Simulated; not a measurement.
**Al4Si: from a guess to a relaxed structure**

The task: take a trial cell of Al4Si to zero force and stress.

Method: DFT PBE, scalar-relativistic, plane waves, PAW.

## 1. The starting structure

The structure is cubic, space group I-43m (No. 217). The conventional cell has a = 5.533 Å, b = 5.533 Å, c = 5.533 Å, α = 90.00°, β = 90.00°, γ = 90.00°. Al (site symmetry 3m) has 1 Si at 1.86 Å as nearest neighbours. Around Si (site symmetry -43m) lie 4 Al at 1.86 Å.

Coordinates:

```xyz
5
Lattice="-2.7663 2.7663 2.7663 2.7663 -2.7663 2.7663 2.7663 2.7663 -2.7663" Properties=species:S:1:pos:R:3 pbc="T T T"
Al    1.0724    1.0724    1.0724
Al    1.6939    1.6939   -1.6939
Al    1.6939   -1.6939    1.6939
Al   -1.6939    1.6939    1.6939
Si    0.0000    0.0000    0.0000
```

The cell is invented: random cell by space group and Wyckoff sites (I-43m, No. 217). The dimensions are guesses.

## 2. A first look at the guess

Contents of input.yaml:

```yaml
crystal:
  lattice:
    - [-2.76626, 2.76626, 2.76626]
    - [2.76626, -2.76626, 2.76626]
    - [2.76626, 2.76626, -2.76626]
  atoms:
    - { symbol: Al, position: [0.38766542, 0.38766542, 0.38766542] }
    - { symbol: Al, position: [0.0, 0.0, 0.61233458] }
    - { symbol: Al, position: [0.0, 0.61233458, 0.0] }
    - { symbol: Al, position: [0.61233458, 0.0, 0.0] }
    - { symbol: Si, position: [0.0, 0.0, 0.0] }
basis:
  ecutwfc: 420
kpoints:
  mp_grid: { grid: [4, 4, 4] }
hamiltonian:
  xc: pbe
scf:
  occupations: { method: gaussian, width: 0.1 }
  lower_state_search: "off"
output:
  forces: true
  stress: true
  eigenvalues: true
```

The run is started by

```
dft run input.yaml --threads 1 --pin off --max-ram 2048MiB --backend cpu --events-out ev --progress --plain --runs-dir out
```

The session goes on with these runs: coarse relaxation; final relaxation.

**Question.** What will these runs give? Wanted: conventional cell; volume; energy over the elements; gap on the mesh.

As calculated:

```
                              quantity                                                                      value
symmetry at the end (tolerance 0.05 Å)                                                space group Im-3m (No. 229)
                     conventional cell  a = 5.837 Å, b = 5.837 Å, c = 5.837 Å, α = 90.00°, β = 90.00°, γ = 90.00°
                                volume                                                              19.88 Å³/atom
              energy over the elements                                                              +0.35 eV/atom
                       gap on the mesh                                                               none (metal)
```

**Reading.** The symmetry goes from space group I-43m (No. 217) to space group Im-3m (No. 229), and the volume per atom grows by 17.4 % from the first guess. The formation energy is positive, so the separate elements lie lower. No finished test with a distortion of lower symmetry is shown, so the end may be a saddle point.

Wall times with 5 atoms in the input, where recorded: PBE single point, 1 s; PBE cell relaxation (2 runs), 6.5 to 7.7 s each. They ran on one thread of Arm Neoverse V2. This isn't a like-for-like benchmark. The hosts were shared, so the times are rough. The program was a development build.
